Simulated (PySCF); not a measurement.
# CuNH2 (SMILES [NH2][Cu]): MP2/def2-SVPD

Aim: the vertical singlet–triplet gap of CuNH2 at MP2/def2-SVPD, from 2 runs. 

Program for the calculation: PySCF 2.14.0.

## Step 1: The structure to begin with

CuNH2: 4 atoms, total charge 0, spin state singlet. As SMILES, `[NH2][Cu]`. The shape is that of a PBE0-D4/def2-TZVP optimisation.

Bond lengths: N1–Cu2 1.830 Å, N1–H3 1.019 Å, N1–H4 1.019 Å. Angles: Cu2–N1–H3 107.0°, Cu2–N1–H4 107.0°, H3–N1–H4 104.5°.

## Step 2: A single-point energy at MP2/def2-SVPD

File start.xyz:

```xyz
4

N     -0.277300     0.250900     0.117500
Cu     1.383600    -0.301600     0.652600
H     -0.862400    -0.581500     0.055500
H     -0.188400     0.571900    -0.845900
```

File input.py:

```python
from pyscf import gto, mp

mol = gto.M(
    atom='start.xyz',
    basis='def2-svpd',
    charge=0,
    verbose=4,
    max_memory=1860,
    spin=0,
)

mf = mol.RHF()
mf.conv_tol = 1e-10
mf.kernel()
if not mf.converged:
    mf = mf.newton().run(mf.mo_coeff, mf.mo_occ)

pt = mp.MP2(mf, frozen=6).run()
e_final = pt.e_tot
print('E(%s) = %.9f' % ('MP2', e_final))
```

On the command line:

```console
OMP_NUM_THREADS=1 python input.py
```

Output:

```text
PySCF version 2.14.0

[INPUT] num. atoms = 4
[INPUT] num. electrons = 38
[INPUT] charge = 0
[INPUT] spin (= nelec alpha-beta = 2S) = 0
[INPUT] symmetry False subgroup None
[INPUT] Mole.unit = angstrom
[INPUT] Symbol           X                Y                Z      unit          X                Y                Z       unit  Magmom
[INPUT]  1 N     -0.277300000000   0.250900000000   0.117500000000 AA   -0.524021054342   0.474132284653   0.222042819636 Bohr   0.0
[INPUT]  2 Cu     1.383600000000  -0.301600000000   0.652600000000 AA    2.614625065948  -0.569941399169   1.233235268891 Bohr   0.0
[INPUT]  3 H     -0.862400000000  -0.581500000000   0.055500000000 AA   -1.629699809825  -1.098875741435   0.104879799913 Bohr   0.0
[INPUT]  4 H     -0.188400000000   0.571900000000  -0.845900000000 AA   -0.356024401868   1.080734370639  -1.598519328770 Bohr   0.0

nuclear repulsion = 79.3977253610887
number of shells = 28
number of NR pGTOs = 126
number of NR cGTOs = 70
basis = def2-svpd
ecp = {}

******** <class 'pyscf.scf.hf.RHF'> ********
method = RHF
initial guess = minao
damping factor = 0
level_shift factor = 0
DIIS = <class 'pyscf.scf.diis.CDIIS'>
diis_start_cycle = 1
diis_space = 8
diis_damp = 0
SCF conv_tol = 1e-10
SCF conv_tol_grad = None
SCF max_cycles = 50
direct_scf = True
direct_scf_tol = 1e-13
Set gradient conv threshold to 1e-05
Initial guess from minao.
init E= -1693.74771177047
  HOMO = -0.259205184772899  LUMO = -0.0410405576458412  gap/eV = 5.93656
cycle= 1 E= -1694.19941813972  delta_E= -0.452  |g|= 0.46  |ddm|= 1.89
  HOMO = -0.256320755785687  LUMO = -0.0014251586561258  gap/eV = 6.93606
cycle= 2 E= -1694.2189243854  delta_E= -0.0195  |g|= 0.365  |ddm|= 0.893
  HOMO = -0.312448127228234  LUMO = 0.00370623904608358  gap/eV = 8.60300
cycle= 3 E= -1694.24267831504  delta_E= -0.0238  |g|= 0.0523  |ddm|= 0.287
  HOMO = -0.317679716208328  LUMO = 0.00514203572997562  gap/eV = 8.78443
cycle= 4 E= -1694.24347166784  delta_E= -0.000793  |g|= 0.022  |ddm|= 0.0724
  HOMO = -0.313329136249958  LUMO = 0.00612009527432456  gap/eV = 8.69266
cycle= 5 E= -1694.24373257248  delta_E= -0.000261  |g|= 0.0117  |ddm|= 0.0514
  HOMO = -0.314931912392031  LUMO = 0.00606939380696048  gap/eV = 8.73489
cycle= 6 E= -1694.24382295977  delta_E= -9.04e-05  |g|= 0.00413  |ddm|= 0.0284
  HOMO = -0.315135676713841  LUMO = 0.00598605548551223  gap/eV = 8.73817
cycle= 7 E= -1694.24384837902  delta_E= -2.54e-05  |g|= 0.00157  |ddm|= 0.0177
  HOMO = -0.315432374382335  LUMO = 0.00600818381729074  gap/eV = 8.74684
cycle= 8 E= -1694.24385416335  delta_E= -5.78e-06  |g|= 0.000627  |ddm|= 0.00947
  HOMO = -0.315511007093137  LUMO = 0.00602592807798796  gap/eV = 8.74947
cycle= 9 E= -1694.24385513864  delta_E= -9.75e-07  |g|= 0.000221  |ddm|= 0.0046
  HOMO = -0.315525805196809  LUMO = 0.00603664527981795  gap/eV = 8.75016
cycle= 10 E= -1694.24385523068  delta_E= -9.2e-08  |g|= 7.11e-05  |ddm|= 0.00146
  HOMO = -0.315525465302962  LUMO = 0.00604073812878081  gap/eV = 8.75026
cycle= 11 E= -1694.24385523829  delta_E= -7.61e-09  |g|= 1.71e-05  |ddm|= 0.000403
  HOMO = -0.315524744118089  LUMO = 0.00604234072318821  gap/eV = 8.75029
cycle= 12 E= -1694.2438552387  delta_E= -4.11e-10  |g|= 5.02e-06  |ddm|= 0.0001
  HOMO = -0.315524098638861  LUMO = 0.00604264663576881  gap/eV = 8.75028
cycle= 13 E= -1694.24385523874  delta_E= -4.18e-11  |g|= 2.16e-06  |ddm|= 2.43e-05
  HOMO = -0.315524131169806  LUMO = 0.00604263970329377  gap/eV = 8.75028
Extra cycle  E= -1694.24385523876  delta_E= -1.32e-11  |g|= 1.43e-06  |ddm|= 5.51e-06
converged SCF energy = -1694.24385523876

******** <class 'pyscf.mp.mp2.RMP2'> ********
nocc = 13, nmo = 64
frozen orbitals 6
E(RMP2) = -1694.84138347289  E_corr = -0.59752823413309
E(SCS-RMP2) = -1694.79119605  E_corr = -0.547340811246708
E_corr(same-spin) = -0.195799695822692
E_corr(oppo-spin) = -0.401728538310398
E(MP2) = -1694.841383473
```

Run time: 1.3 s. Hardware: 1 thread of Intel Xeon Platinum 8488C (Sapphire Rapids), shared host; peak memory 0.16 GiB.

## Step 3: The triplet, same level

File calc.py:

```python
from pyscf import gto, mp

mol = gto.Mole()
mol.atom = '''
N   -0.277300   0.250900   0.117500
Cu   1.383600  -0.301600   0.652600
H   -0.862400  -0.581500   0.055500
H   -0.188400   0.571900  -0.845900
'''
mol.max_memory = 1860
mol.charge = 0
mol.verbose = 4
mol.spin = 2
mol.basis = 'def2-svpd'
mol.build()

hf = mol.UHF()
hf.conv_tol = 1e-10
hf.kernel()
if not hf.converged:
    hf = hf.newton().run(hf.mo_coeff, hf.mo_occ)

pt = mp.MP2(hf, frozen=6).run()
e_final = pt.e_tot
print('E(%s) = %.9f' % ('MP2', e_final))
```

On the command line:

```console
OMP_NUM_THREADS=1 python calc.py
```

Output:

```text
PySCF version 2.14.0

[INPUT] num. atoms = 4
[INPUT] num. electrons = 38
[INPUT] charge = 0
[INPUT] spin (= nelec alpha-beta = 2S) = 2
[INPUT] symmetry False subgroup None
[INPUT] Mole.unit = angstrom
[INPUT] Symbol           X                Y                Z      unit          X                Y                Z       unit  Magmom
[INPUT]  1 N     -0.277300000000   0.250900000000   0.117500000000 AA   -0.524021054342   0.474132284653   0.222042819636 Bohr   0.0
[INPUT]  2 Cu     1.383600000000  -0.301600000000   0.652600000000 AA    2.614625065948  -0.569941399169   1.233235268891 Bohr   0.0
[INPUT]  3 H     -0.862400000000  -0.581500000000   0.055500000000 AA   -1.629699809825  -1.098875741435   0.104879799913 Bohr   0.0
[INPUT]  4 H     -0.188400000000   0.571900000000  -0.845900000000 AA   -0.356024401868   1.080734370639  -1.598519328770 Bohr   0.0

nuclear repulsion = 79.3977253610887
number of shells = 28
number of NR pGTOs = 126
number of NR cGTOs = 70
basis = def2-svpd
ecp = {}

******** <class 'pyscf.scf.uhf.UHF'> ********
method = UHF
initial guess = minao
damping factor = 0
level_shift factor = 0
DIIS = <class 'pyscf.scf.diis.CDIIS'>
diis_start_cycle = 1
diis_space = 8
diis_damp = 0
SCF conv_tol = 1e-10
SCF conv_tol_grad = None
SCF max_cycles = 50
direct_scf = True
direct_scf_tol = 1e-13
number electrons alpha = 20  beta = 18
Set gradient conv threshold to 1e-05
init E= -1693.74771177047
[... the frontier-level lines of each cycle are left out ...]


[... 59 lines left out ...]
cycle= 16 E= -1694.18977876332  delta_E= -1.29e-06  |g|= 0.000267  |ddm|= 0.00405
cycle= 17 E= -1694.18977909525  delta_E= -3.32e-07  |g|= 0.000204  |ddm|= 0.00294
cycle= 18 E= -1694.18977917169  delta_E= -7.64e-08  |g|= 0.000145  |ddm|= 0.000659
cycle= 19 E= -1694.18977921099  delta_E= -3.93e-08  |g|= 2.17e-05  |ddm|= 0.000926
cycle= 20 E= -1694.18977921279  delta_E= -1.8e-09  |g|= 8.77e-06  |ddm|= 0.000155
cycle= 21 E= -1694.18977921303  delta_E= -2.34e-10  |g|= 4.31e-06  |ddm|= 7.04e-05
cycle= 22 E= -1694.1897792131  delta_E= -7.46e-11  |g|= 2.13e-06  |ddm|= 2.68e-05
Extra cycle  E= -1694.1897792131  delta_E= -4.77e-12  |g|= 1.64e-06  |ddm|= 4.54e-06
converged SCF energy = -1694.1897792131  <S^2> = 2.018609  2S+1 = 3.0123805

******** <class 'pyscf.mp.ump2.UMP2'> ********
nocc = (np.int64(14), np.int64(12)), nmo = (64, 64)
frozen orbitals 6
E(UMP2) = -1694.74473522336  E_corr = -0.554956010253485
E(SCS-UMP2) = -1694.69529752205  E_corr = -0.505518308942333
E_corr(same-spin) = -0.185110273109825
E_corr(oppo-spin) = -0.36984573714366
E(MP2) = -1694.744735223
```

It took 2 s on 1 thread of Intel Xeon Platinum 8488C (Sapphire Rapids), shared host; peak memory 0.16 GiB.

## Step 4: Results

At MP2/def2-SVPD, 6 core orbitals frozen:

| quantity | value |
| --- | --- |
| singlet: total energy | -1694.84138 Eh |
| singlet: dipole moment (Hartree–Fock density) | 4.92 D |
| singlet: HOMO energy (Hartree–Fock orbitals) | -8.59 eV |
| singlet: LUMO energy (Hartree–Fock orbitals) | 0.16 eV |
| singlet: HOMO–LUMO gap (Hartree–Fock orbitals) | 8.75 eV |
| singlet: correlation energy (6 core orbitals frozen) | -597.5 mEh |
| triplet: total energy | -1694.74474 Eh |
| triplet: dipole moment (Hartree–Fock density) | 4.66 D |
| triplet: HOMO energy (Hartree–Fock orbitals) (highest over α and β) | -5.20 eV |
| triplet: LUMO energy (Hartree–Fock orbitals) (lowest over α and β) | 0.17 eV |
| triplet: correlation energy (6 core orbitals frozen) | -555.0 mEh |
| triplet: ⟨S²⟩ of the reference determinant | 2.019 |
| vertical energy of the triplet above the singlet | 2.630 eV |

In words: At this shape the triplet lies 2.63 eV (254 kJ/mol) above the singlet. Mulliken charges (singlet) of the mean-field density run from -0.40 on N1 to +0.49 on Cu2; in a basis this large or diffuse they mean little. Mulliken charges (triplet) of the mean-field density run from -0.18 on N1 to +0.11 on H3; in a basis this large or diffuse they mean little.
